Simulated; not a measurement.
# CuF3: a trial structure relaxed

Aim: relax CuF3 from this start, Cu3Pd type (P4/mmm, No. 123), and see where it ends.

Program: an electronic-structure code. Level of theory: DFT PBE, scalar-relativistic, plane waves, PAW. These are calculated values, not measurements.

### Step 1. Starting point

It takes space group P4/mmm (No. 123, tetragonal). The conventional cell has a = 3.506 Å, b = 3.506 Å, c = 3.470 Å, α = 90.00°, β = 90.00°, γ = 90.00°. Cu (site symmetry 4/mmm) is surrounded by 12 F at 2.47 to 2.48 Å. F (site symmetry mmm) is surrounded by 4 Cu at 2.47 Å and 8 F at 2.47 to 2.48 Å. F (site symmetry 4/mmm) has 8 F at 2.47 Å and 4 Cu at 2.48 Å as nearest neighbours.

Structure file:

```
CELL_PARAMETERS angstrom
3.50586 0.00000 0.00000
0.00000 3.50586 0.00000
0.00000 0.00000 3.46982
ATOMIC_POSITIONS crystal
Cu 0.00000 0.00000 0.00000
F 0.00000 0.50000 0.50000
F 0.50000 0.00000 0.50000
F 0.50000 0.50000 0.00000
```

### Step 2. Quick check of gap, pressure and forces

input.yaml

```yaml
crystal:
  lattice:
    - [3.5058592069, 0.0, 0.0]
    - [0.0, 3.5058592069, 0.0]
    - [0.0, 0.0, 3.4698238674]
  atoms:
    - { symbol: Cu, position: [0.0, 0.0, 0.0], spin: 1.0 }
    - { symbol: F, position: [0.0, 0.5, 0.5] }
    - { symbol: F, position: [0.5, 0.0, 0.5] }
    - { symbol: F, position: [0.5, 0.5, 0.0] }
basis:
  ecutwfc: 420
kpoints:
  mp_grid: { grid: [6, 6, 6] }
hamiltonian:
  xc: pbe
scf:
  occupations: { method: gaussian, width: 0.1 }
  lower_state_search: "off"
output:
  forces: true
  stress: true
  eigenvalues: true
  populations: true
magnetization:
  spin_polarized: true
```

Command:

```console
$ dft run input.yaml --threads 1 --pin off --max-ram 2560MiB --backend cpu --events-out ev --progress --plain --runs-dir out
```

What it wrote, shortened:

```text
[...]
SCF converged after 28 iterations
Magnetization: 2.0000 μB (21.0000 up, 19.0000 down)
Absolute magnetization: 2.0793 μB (∫|ρ↑−ρ↓|, with the PAW one-centre terms)
Spin contamination: 0.0037 ħ² per cell (⟨S²⟩ above its minimum at these occupations)
Per-site moments (μB) at R_I (Å): [(0.6478954657905954, 1.0173525903543754), (0.45523321313014486, 1.0173525903543754), (0.45523321313014525, 1.0173525903543754), (0.47470401591930067, 1.0173525903543754)]
Free energy (F): -9043.551268 eV
[...]
E sigma→0 (E₀):  -9043.530294 eV
Entropy (-TS):   -0.041949 eV (-10.487 meV/atom)
Fermi energy:    4.604528 eV
[...]
--- Forces (eV/Å), atoms counted from 1 ---
  atom   1  Cu    -0.00000000     0.00000000     0.00000000
  atom   2  F      0.00000000    -0.00000000     0.00000000
  atom   3  F      0.00000000     0.00000000     0.00000000
  atom   4  F     -0.00000000    -0.00000000     0.00000000
[...]
--- Stress (GPa, compression-positive) ---
       -5.081073       0.000000       0.000000
        0.000000      -5.081073       0.000000
        0.000000       0.000000      -5.630732
  P = ⅓ Tr σ = -5.2643 GPa (-52.643 kbar)
--- Band table (eV; the first three rows and the last of 80) ---
[... band rows left out ...]
[...]
--- Löwdin populations: 4 sites ---
  site symbol       q [e]    m [muB]
     0     Cu     17.7391     0.5971
     1      F      7.3842     0.4635
     2      F      7.3842     0.4635
     3      F      7.3731     0.4816
  spilling = 0.002984 (of n_electrons = 40.000000)
```

Wall time 10 s (1 thread of Arm Neoverse V2, shared host); peak memory 0.33 GiB.

Site by site:

```tsv
atom	moment in the atom's sphere (μB)	Löwdin electrons
Cu1	0.65	17.74
F2	0.46	7.38
F3	0.46	7.38
F4	0.47	7.37
```

From the probe: pressure -5.3 GPa, largest force 0.00 eV/Å, gap on this mesh none (metal). With stress or forces this large, a rough relaxation on a coarse mesh goes ahead of the careful one.

### Step 3. A loose first relaxation

input.yaml

```yaml
crystal:
  lattice:
    - [3.5058592069, 0.0, 0.0]
    - [0.0, 3.5058592069, 0.0]
    - [0.0, 0.0, 3.4698238674]
  atoms:
    - { symbol: Cu, position: [0.0, 0.0, 0.0], spin: 0.71 }
    - { symbol: F, position: [0.0, 0.5, 0.5], spin: 0.5 }
    - { symbol: F, position: [0.5, 0.0, 0.5], spin: 0.5 }
    - { symbol: F, position: [0.5, 0.5, 0.0], spin: 0.52 }
basis:
  ecutwfc: 420
kpoints:
  mp_grid: { grid: [6, 6, 6] }
hamiltonian:
  xc: pbe
scf:
  occupations: { method: gaussian, width: 0.1 }
  lower_state_search: "off"
output:
  forces: true
  stress: true
  eigenvalues: true
  populations: true
magnetization:
  spin_polarized: true
relax:
  adjacent_minimum: "off"
  f_tol: 0.04
  max_steps: 70
  cell: { stress_tol: 0.4 }
```

Command:

```console
$ dft run input.yaml --threads 1 --pin off --max-ram 2560MiB --backend cpu --events-out ev --progress --plain --runs-dir out
```

What it wrote:

```text
Warning: RAYON_NUM_THREADS=1 ignored (pool sized by the plan → 1); use --threads N
Engine: dft, aarch64-unknown-linux-gnu
Pseudopotentials: kind: paw
Pseudopotential: Cu, paw, valence charge 19, recommended cutoff 420 eV (normal), Cu.paw
Pseudopotential: F, paw, valence charge 7, recommended cutoff 420 eV (normal), F.paw
Functional definition: PBE
  parameter kappa = 0.804
  parameter beta = 0.06672455060314922
  exchange = pbe_x(kappa = kappa, mu = beta*pi^2/3)
  correlation = pbe_c(beta = beta)
Crystal: 4 atoms, lattice volume = 42.648 Å³
Basis set: ecut = 420 eV, 831 PW (Γ), exchange–correlation on 48×48×48 points (8 copies of the dense FFT grid, shifted against one another)
Bands: 26, of which v1, the nominal top of the filled ones, is band 20 counted from 1 (19 counted from 0)
Symmetry: 16 space group operations
Space group: P4/mmm (ITA 123), of the structure as read, at distance tolerance 3.5e-5 Å
Magnetic group: BNS 123.339 (UNI 999), of the structure as read, at distance tolerance 3.5e-5 Å
k-points: 40 of 216
Non-local potential: Cu, projectors of the file, l = 0: 3, l = 1: 2, l = 2: 3, l = 3: 1
Non-local potential: F, projectors of the file, l = 0: 2, l = 1: 2, l = 2: 1
PAW form: soft (Blöchl's): semilocal exchange-correlation on the pseudo side does not see the compensation charge
PAW one-centre angular grid: Cu, 590 points (default); XC on 64 Gauss nodes
PAW one-centre angular grid: F, 110 points (default); XC on 64 Gauss nodes
Initial density: superposition of atomic densities (chi_scale 0.1, normalization cell, long waves kept (reshape's long-wave potential 0.06 eV rms))
Starting moments: Σ|m| = 2.23 μB on 4 of 4 sites
Initial wavefunctions: pseudopotential atomic-orbital guess
Functional: x = pbe(κ = 0.804, μ = 0.2195149727645171), c = pbe(β = 0.06672455060314922)
SCF iter   1: F=—  HF=-9052.967923 eV  |F-HF|=—  |Δ(HF+E_count)|=         —  Δρ=2.12e-1 (↑9.15e-2 ↓2.12e-1)  dr2=3.11e1  dr2_m=1.77e0  M=1.988 μB ∫|m|=2.082 μB  β_m=0.30  ethr=3.10e-3  ⟨swp⟩=5.0  Hψ=7941  notcnv=0
preconditioner: auto → Kerker (q_TF=auto, 2.699 Å⁻¹)  [metal: Δε(μ)=0.001 eV  Ē_g=16.307 eV  σ=0.100 eV  W_gap=0.00  n_scr=18 (ndim 8)  ℏωp=32.2 eV  f_vac=0.007  D(μ)=2.90/eV (n_scr^D=26)]
spin=Collinear: Kerker preconditioning applied to the charge; magnetization (m = ρ↑ − ρ↓) channel mixes plain (no charge-response kernel on spin).
SCF iter   2: F=—  HF=-9045.856160 eV  |F-HF|=—  |Δ(HF+E_count)|=    7.11e0  Δρ=1.20e-1 (↑3.50e-2 ↓1.20e-1)  dr2=1.04e1  dr2_m=9.20e-1  M=2.000 μB ∫|m|=2.095 μB  β_m=0.30  ethr=3.10e-3  ⟨swp⟩=3.1  Hψ=5155  notcnv=0  defer=78
SCF iter   3: F=—  HF=-9045.031506 eV  |F-HF|=—  |Δ(HF+E_count)|=   8.25e-1  Δρ=2.67e-1 (↑4.11e-2 ↓2.67e-1)  dr2=2.49e1  dr2_m=5.52e0  M=1.992 μB ∫|m|=2.114 μB  β_m=0.30  ethr=3.10e-3  ⟨swp⟩=3.2  Hψ=4675  notcnv=0  defer=78
SCF iter   4: F=—  HF=-9045.996957 eV  |F-HF|=—  |Δ(HF+E_count)|=   9.65e-1  Δρ=1.54e-1 (↑2.49e-2 ↓1.54e-1)  dr2=1.21e1  dr2_m=1.80e0  M=2.000 μB ∫|m|=2.085 μB  β_m=0.30  ethr=3.10e-3  ⟨swp⟩=3.2  Hψ=5141  notcnv=0  defer=80
SCF iter   5: F=—  HF=-9044.264949 eV  |F-HF|=—  |Δ(HF+E_count)|=    1.73e0  Δρ=1.08e-1 (↑2.09e-2 ↓1.08e-1)  dr2=6.57e0  dr2_m=7.76e-1  M=2.000 μB ∫|m|=2.085 μB  β_m=0.30  ethr=3.10e-3  ⟨swp⟩=2.8  Hψ=3895  notcnv=0  defer=80
SCF iter   6: F=—  HF=-9043.578330 eV  |F-HF|=—  |Δ(HF+E_count)|=   6.87e-1  Δρ=3.37e-2 (↑2.16e-2 ↓3.37e-2)  dr2=1.36e0  dr2_m=1.97e-2  M=2.000 μB ∫|m|=2.071 μB  β_m=0.30  ethr=3.10e-3  ⟨swp⟩=2.0  Hψ=3046  notcnv=0  defer=80
SCF iter   7: F=—  HF=-9043.592092 eV  |F-HF|=—  |Δ(HF+E_count)|=   1.38e-2  Δρ=4.01e-2 (↑2.45e-2 ↓4.01e-2)  dr2=1.76e0  dr2_m=2.74e-2  M=2.000 μB ∫|m|=2.077 μB  β_m=0.30  ethr=3.10e-3  ⟨swp⟩=1.0  Hψ=2486  notcnv=0  defer=80
SCF iter   8: F=—  HF=-9043.569577 eV  |F-HF|=—  |Δ(HF+E_count)|=   2.25e-2  Δρ=1.11e-1 (↑2.33e-2 ↓1.11e-1)  dr2=2.82e0  dr2_m=1.76e0  M=2.000 μB ∫|m|=2.090 μB  β_m=0.30  ethr=3.10e-3  ⟨swp⟩=2.0  Hψ=2336  notcnv=0  defer=81
SCF iter   9: F=—  HF=-9043.539735 eV  |F-HF|=—  |Δ(HF+E_count)|=   2.98e-2  Δρ=1.16e-2 (↑8.76e-3 ↓1.16e-2)  dr2=3.89e-3  dr2_m=3.73e-2  M=2.000 μB ∫|m|=2.073 μB  β_m=0.30  ethr=3.10e-3  ⟨swp⟩=2.0  Hψ=2936  notcnv=0  defer=80
SCF iter  10: F=—  HF=-9043.547691 eV  |F-HF|=—  |Δ(HF+E_count)|=   7.96e-3  Δρ=2.25e-2 (↑7.77e-3 ↓2.25e-2)  dr2=8.94e-2  dr2_m=8.86e-2  M=2.000 μB ∫|m|=2.075 μB  β_m=0.30  ethr=9.72e-6  ⟨swp⟩=2.1  Hψ=3243  notcnv=0  defer=80
SCF iter  11: F=—  HF=-9043.570100 eV  |F-HF|=—  |Δ(HF+E_count)|=   2.24e-2  Δρ=4.81e-2 (↑2.52e-3 ↓4.81e-2)  dr2=7.63e-1  dr2_m=2.47e-1  M=2.000 μB ∫|m|=2.077 μB  β_m=0.30  ethr=9.72e-6  ⟨swp⟩=2.1  Hψ=2584  notcnv=0  defer=80
SCF iter  12: F=—  HF=-9043.559926 eV  |F-HF|=—  |Δ(HF+E_count)|=   1.02e-2  Δρ=2.69e-2 (↑3.82e-3 ↓2.69e-2)  dr2=3.29e-1  dr2_m=5.33e-2  M=2.000 μB ∫|m|=2.074 μB  β_m=0.30  ethr=9.72e-6  ⟨swp⟩=2.0  Hψ=2993  notcnv=0  defer=80
SCF iter  13: F=—  HF=-9043.560982 eV  |F-HF|=—  |Δ(HF+E_count)|=   1.06e-3  Δρ=2.72e-2 (↑6.43e-3 ↓2.72e-2)  dr2=4.06e-1  dr2_m=4.31e-2  M=2.000 μB ∫|m|=2.074 μB  β_m=0.30  ethr=9.72e-6  ⟨swp⟩=1.1  Hψ=2663  notcnv=0  defer=80
Mixer restart at iter 13: flushing history
spin-set hold released at iteration 13 (site moments contracting): the magnetisation degrees of freedom join the quasi-Newton model from the next iteration; the mixer history was flushed
SCF iter  14: F=—  HF=-9043.656348 eV  |F-HF|=—  |Δ(HF+E_count)|=   9.54e-2  Δρ=8.34e-2 (↑2.83e-3 ↓8.34e-2)  dr2=2.29e0  dr2_m=6.89e-1  M=2.000 μB ∫|m|=2.081 μB  β_m=0.19  ethr=9.72e-6  ⟨swp⟩=2.6  Hψ=4085  notcnv=0  defer=80  recentre
SCF iter  15: F=—  HF=-9043.550645 eV  |F-HF|=—  |Δ(HF+E_count)|=   1.06e-1  Δρ=1.49e-2 (↑4.07e-3 ↓1.49e-2)  dr2=3.78e-2  dr2_m=3.50e-2  M=2.000 μB ∫|m|=2.074 μB  β_m=0.06  ethr=9.72e-6  ⟨swp⟩=2.0  Hψ=4722  notcnv=0  defer=80
SCF iter  16: F=—  HF=-9043.549909 eV  |F-HF|=—  |Δ(HF+E_count)|=   7.36e-4  Δρ=4.39e-3 (↑3.99e-3 ↓4.39e-3)  dr2=4.60e-4  dr2_m=6.65e-3  M=2.000 μB ∫|m|=2.074 μB  β_m=0.08  ethr=9.72e-6  ⟨swp⟩=1.9  Hψ=2301  notcnv=0  defer=80
SCF iter  17: F=—  HF=-9043.550895 eV  |F-HF|=—  |Δ(HF+E_count)|=   9.86e-4  Δρ=2.59e-3 (↑2.59e-3 ↓1.02e-3)  dr2=2.23e-3  dr2_m=1.06e-3  M=2.000 μB ∫|m|=2.076 μB  β_m=0.16  ethr=1.15e-6  ⟨swp⟩=2.0  Hψ=2852  notcnv=0  defer=80
SCF iter  18: F=—  HF=-9043.551712 eV  |F-HF|=—  |Δ(HF+E_count)|=   8.17e-4  Δρ=6.31e-3 (↑5.41e-4 ↓6.31e-3)  dr2=1.63e-2  dr2_m=3.59e-3  M=2.000 μB ∫|m|=2.079 μB  β_m=0.33  ethr=1.15e-6  ⟨swp⟩=2.0  Hψ=3638  notcnv=0  defer=80  recentre
SCF iter  19: F=—  HF=-9043.551205 eV  |F-HF|=—  |Δ(HF+E_count)|=   5.07e-4  Δρ=7.82e-4 (↑1.73e-4 ↓7.82e-4)  dr2=3.06e-4  dr2_m=5.07e-5  M=2.000 μB ∫|m|=2.079 μB  β_m=0.59  ethr=1.15e-6  ⟨swp⟩=2.5  Hψ=3241  notcnv=0  defer=80
SCF iter  20: F=—  HF=-9043.551223 eV  |F-HF|=—  |Δ(HF+E_count)|=   1.87e-5  Δρ=1.47e-3 (↑4.42e-5 ↓1.47e-3)  dr2=7.26e-4  dr2_m=2.04e-4  M=2.000 μB ∫|m|=2.079 μB  β_m=0.80  ethr=7.65e-7  ⟨swp⟩=1.0  Hψ=2000  notcnv=0  defer=80  recentre
SCF iter  21: F=—  HF=-9043.551212 eV  |F-HF|=—  |Δ(HF+E_count)|=   1.09e-5  Δρ=5.19e-4 (↑6.98e-5 ↓5.19e-4)  dr2=1.24e-4  dr2_m=2.14e-5  M=2.000 μB ∫|m|=2.079 μB  β_m=0.49  ethr=7.65e-7  ⟨swp⟩=1.0  Hψ=2000  notcnv=0  defer=80
SCF iter  22: F=—  HF=-9043.551197 eV  |F-HF|=—  |Δ(HF+E_count)|=   1.58e-5  Δρ=6.63e-5 (↑1.28e-5 ↓6.63e-5)  dr2=2.16e-6  dr2_m=4.57e-7  M=2.000 μB ∫|m|=2.079 μB  β_m=0.63  ethr=3.11e-7  ⟨swp⟩=1.0  Hψ=2036  notcnv=0  defer=80
SCF iter  23: F=—  HF=-9043.551268 eV  |F-HF|=—  |Δ(HF+E_count)|=   7.18e-5  Δρ=1.66e-5 (↑7.11e-6 ↓1.66e-5)  dr2=1.36e-7  dr2_m=1.96e-8  M=2.000 μB ∫|m|=2.079 μB  β_m=0.82  ethr=5.41e-9  ⟨swp⟩=2.1  Hψ=2572  notcnv=0  defer=80
SCF iter  24: F=—  HF=-9043.551268 eV  |F-HF|=—  |Δ(HF+E_count)|=   1.03e-8  Δρ=1.83e-5 (↑2.24e-6 ↓1.83e-5)  dr2=1.56e-7  dr2_m=3.17e-8  M=2.000 μB ∫|m|=2.079 μB  β_m=0.82  ethr=2.50e-10  ⟨swp⟩=8.3  Hψ=7485  notcnv=0
SCF iter  25: F=—  HF=-9043.551268 eV  |F-HF|=—  |Δ(HF+E_count)|=   4.37e-9  Δρ=2.27e-5 (↑1.42e-6 ↓2.27e-5)  dr2=2.16e-7  dr2_m=4.65e-8  M=2.000 μB ∫|m|=2.079 μB  β_m=0.74  ethr=3.39e-10  ⟨swp⟩=1.0  Hψ=2000  notcnv=0
SCF iter  26: F=-9043.551268 eV  HF=-9043.551268 eV  |F-HF|=8.38e-9  |Δ(HF+E_count)|=   4.80e-9  Δρ=5.38e-6 (↑3.43e-7 ↓5.38e-6)  dr2=1.04e-8  dr2_m=2.62e-9  M=2.000 μB ∫|m|=2.079 μB  ethr=2.50e-10  ⟨swp⟩=2.0  Hψ=5951  notcnv=0
SCF 1 converged in 26 iterations: F = -9043.551268 eV  dr2 = 1.04e-8
relax step   1: F+E_penalty+E_count = -9043.55126840 eV  Δ(F+E_penalty+E_count) = +0.000e0 eV  max|allowed force component| = 2.460e-29 eV/Å  Δτ_max = 0.0000 Å  P = -5.265 GPa  Ω = 42.648 Å³  (26 SCF iters, dr2 threshold 1.00e-7 eV, accepted)
[... from here on, the SCF cycles and remarks between the steps are left out ...]
relax step   2: F+E_penalty+E_count = -9043.60399837 eV  Δ(F+E_penalty+E_count) = -5.273e-2 eV  max|allowed force component| = 1.262e-29 eV/Å  Δτ_max = 0.0000 Å  P = -1.818 GPa  Ω = 40.818 Å³  energy of the carried Pulay correction = +1.118e-2 eV  (13 SCF iters, dr2 threshold 4.00e-7 eV, accepted)
relax step   3: F+E_penalty+E_count = -9043.61637306 eV  Δ(F+E_penalty+E_count) = -1.237e-2 eV  max|allowed force component| = 1.528e-29 eV/Å  Δτ_max = 0.0000 Å  P = +0.261 GPa  Ω = 39.874 Å³  energy of the carried Pulay correction = +1.713e-2 eV  (11 SCF iters, dr2 threshold 4.00e-7 eV, accepted)
relax step   4: F+E_penalty+E_count = -9043.62028232 eV  Δ(F+E_penalty+E_count) = -3.909e-3 eV  max|allowed force component| = 1.548e-29 eV/Å  Δτ_max = 0.0000 Å  P = +0.545 GPa  Ω = 39.736 Å³  energy of the carried Pulay correction = +1.799e-2 eV  (11 SCF iters, dr2 threshold 4.00e-7 eV, accepted)
relax step   5: F+E_penalty+E_count = -9043.64138112 eV  Δ(F+E_penalty+E_count) = -2.110e-2 eV  max|allowed force component| = 2.268e-30 eV/Å  Δτ_max = 0.0000 Å  P = +1.112 GPa  Ω = 39.383 Å³  energy of the carried Pulay correction = +2.017e-2 eV  (14 SCF iters, dr2 threshold 4.00e-7 eV, accepted)
relax step   6: F+E_penalty+E_count = -9043.64861945 eV  Δ(F+E_penalty+E_count) = -7.238e-3 eV  max|allowed force component| = 3.254e-30 eV/Å  Δτ_max = 0.0000 Å  P = +0.977 GPa  Ω = 39.385 Å³  energy of the carried Pulay correction = +2.012e-2 eV  (10 SCF iters, dr2 threshold 4.00e-7 eV, accepted)
relax step   7: F+E_penalty+E_count = -9043.65339084 eV  Δ(F+E_penalty+E_count) = -4.771e-3 eV  max|allowed force component| = 7.100e-30 eV/Å  Δτ_max = 0.0000 Å  P = +0.120 GPa  Ω = 39.648 Å³  energy of the carried Pulay correction = +1.838e-2 eV  (12 SCF iters, dr2 threshold 4.00e-7 eV, accepted)
relax step   8: F+E_penalty+E_count = -9043.65106798 eV  Δ(F+E_penalty+E_count) = +2.323e-3 eV  max|allowed force component| = 8.776e-30 eV/Å  Δτ_max = 0.0000 Å  P = -0.064 GPa  Ω = 39.648 Å³  stress off target by 8.47e-1 GPa  SCF on the basis re-selected at this cell (its energy is not comparable with the rows above)  (10 SCF iters)
relax step   9: F+E_penalty+E_count = -9043.65310170 eV  Δ(F+E_penalty+E_count) = -2.034e-3 eV  max|allowed force component| = 7.889e-30 eV/Å  Δτ_max = 0.0000 Å  P = +0.204 GPa  Ω = 39.544 Å³  energy of the carried Pulay correction = +3.928e-4 eV  (9 SCF iters, dr2 threshold 4.00e-7 eV, accepted)
relax step  10: F+E_penalty+E_count = -9043.65313570 eV  Δ(F+E_penalty+E_count) = -3.400e-5 eV  max|allowed force component| = 2.268e-30 eV/Å  Δτ_max = 0.0000 Å  P = +0.198 GPa  Ω = 39.544 Å³  stress off target by 2.92e-1 GPa  SCF on the basis re-selected at this cell (its energy is not comparable with the rows above)  (9 SCF iters)
basis re-selected at this cell: Δ(F+E_penalty+E_count) = -3.400e-5 eV, ΔP = -0.005 GPa vs the last step (what re-selecting the basis moved, of the pressure what is left beyond the Pulay correction that the steps carried, after the strain that the cell walked since its last selection, with what the two solves' SCF thresholds leave and, on support functions, any second-order correction that the steps lacked; it is no measure of the basis error at this ecutwfc). This SCF's stress stands 2.92e-1 GPa from its target on what of the cell is left free (relax.cell.stress_tol is 4.00e-1 GPa) and its largest allowed force component is 2.27e-30 eV/Å (relax.f_tol is 4.00e-2 eV/Å): within both
SCF converged after 9 iterations
Magnetization: 2.0000 μB (21.0000 up, 19.0000 down)
Absolute magnetization: 2.0763 μB (∫|ρ↑−ρ↓|, with the PAW one-centre terms)
Spin contamination: 0.0036 ħ² per cell (⟨S²⟩ above its minimum at these occupations)
Per-site moments (μB) at R_I (Å): [(0.6644629526455613, 0.9741055504387768), (0.379044198614482, 0.9741055504387768), (0.3790441986144822, 0.9741055504387768), (0.6074039028130643, 0.9741055504387768)]
Free energy (F): -9043.653136 eV
Harris-Foulkes:  -9043.653136 eV  (|F-HF|=5.46e-11)
Internal energy: -9043.628626 eV  (E = F + TS)
E sigma→0 (E₀):  -9043.640881 eV
Entropy (-TS):   -0.024509 eV (-6.127 meV/atom)
Fermi energy:    5.703808 eV
--- Per-component energies (eV) ---
  E_band       = -588.700265
  E_kinetic    = 905.238048
  E_local      = -6148.348761  (includes V_loc(G=0)·N_el)
  E_nonlocal   = 619.648086
  E_hartree    = 2552.311002
  E_xc         = -321.902125
  E_vxc        = -412.973037  (∫ρ·V_xc dr)
  E_paw        = -2267.736976  (= ΣΔE_a)
  E_vpaw       = -656.892444  (= ΣTr[D̂ρ^β])
  E_aug_tail   = 0.006511  (compensation charges beyond the density's cutoff)
  E_ewald      = -4382.844412
  E_smearing   = -0.024509  (= −TS)
  E_closure    = 0.000000  (closes the sum)
  Σ components = -9043.653136   (vs F -9043.653136, Δ=0.00e0)
--- Forces (eV/Å), atoms counted from 1 ---
  atom   1  Cu     0.00000000     0.00000000     0.00000000
  atom   2  F      0.00000000     0.00000000     0.00000000
  atom   3  F      0.00000000     0.00000000     0.00000000
  atom   4  F      0.00000000     0.00000000     0.00000000
  max |Σ_I F_I| component: 3.55e-30 eV/Å
--- Stress (GPa, compression-positive) ---
        0.292418      -0.000000       0.000000
       -0.000000       0.292418       0.000000
        0.000000       0.000000       0.010380
  P = ⅓ Tr σ = 0.1984 GPa (1.984 kbar)
--- Band table (eV; the first three rows and the last of 80) ---
  k-point 0 ↑: bands = ["-106.1860", "-63.6147", "-63.5245", "-63.5245", "-16.9475", "-15.2447", "-14.8307", "1.0714", "1.0714", "1.7458", "3.4417", "3.4417", "3.5342", "3.7969", "3.9725", "3.9836", "3.9836", "4.2261", "4.5332", "5.0108", "5.0108", "8.3613", "20.4001", "20.4001", "21.5378", "22.1634"]
[... 3 lines left out ...]
--- Relaxed structure (8 steps of the walk, 8 accepted, 2 SCFs on fresh bases) ---
  F+E_penalty+E_count = -9043.65313570 eV   max|allowed force component| = 2.268e-30 eV/Å   (the final SCF, on the basis selected at the relaxed cell)
  cell:  # Å, volume = 39.5441 Å³
    - [3.5888636472501463, -8.696583672096126e-34, 0.0]
    - [-8.696583672096126e-34, 3.5888636472501463, 0.0]
    - [0.0, 0.0, 3.0702088205263083]
  atoms:
    - { symbol: Cu, position: [-2.84329504030118e-36, 1.5591181529953406e-36, 0.0] }
    - { symbol: F, position: [7.456943596261565e-36, 0.5, 0.49999999999999994] }
    - { symbol: F, position: [0.5, -2.3168831047737387e-36, 0.49999999999999994] }
    - { symbol: F, position: [0.5, 0.5, 0.0] }
--- Löwdin populations: 4 sites ---
  site symbol       q [e]    m [muB]
     0     Cu     17.7360     0.6114
     1      F      7.4243     0.3923
     2      F      7.4243     0.3923
     3      F      7.2939     0.6089
  spilling = 0.003040 (of n_electrons = 40.000000)
```

Run time: 54 s. Hardware: 1 thread of Arm Neoverse V2, shared host; peak memory 0.35 GiB.

Relaxation path:

| step | E - E(step 1) (eV/cell) | largest force component (eV/Å) | pressure (GPa) | volume (Å³) |
| --- | --- | --- | --- | --- |
| 1 | 0.0000 | 0.0000 | -5.26 | 42.65 |
| 2 | -0.0527 | 0.0000 | -1.82 | 40.82 |
| 3 | -0.0651 | 0.0000 | 0.26 | 39.87 |
| 4 | -0.0690 | 0.0000 | 0.55 | 39.74 |
| 5 | -0.0901 | 0.0000 | 1.11 | 39.38 |
| 6 | -0.0974 | 0.0000 | 0.98 | 39.39 |
| 7 | -0.1021 | 0.0000 | 0.12 | 39.65 |
| 8 | -0.0998 | 0.0000 | -0.06 | 39.65 |
| 9 | -0.1018 | 0.0000 | 0.20 | 39.54 |
| 10 | -0.1019 | 0.0000 | 0.20 | 39.54 |

Step 1 is the start. Steps 8, 10 each repeat the geometry before them on a plane-wave basis chosen anew, so the energy can jump there without any move.

|  | before | after | change |
| --- | --- | --- | --- |
| a (Å) | 3.506 | 3.589 | +2.4 % |
| b (Å) | 3.506 | 3.589 | +2.4 % |
| c (Å) | 3.470 | 3.070 | -11.5 % |
| volume (Å³/atom) | 10.66 | 9.89 | -7.3 % |
| shortest distance (Å) | 2.466 | 2.361 | -4.3 % |
| space group (0.01 Å) | P4/mmm | P4/mmm | same |

Forces and stress were held to the start's 16 operations: a distortion of lower symmetry was not tested.

Per atom:

```tsv
atom	moment in the atom's sphere (μB)	Löwdin electrons
Cu1	0.66	17.74
F2	0.38	7.42
F3	0.38	7.42
F4	0.61	7.29
```

(Part 1 of 3 ends here.)
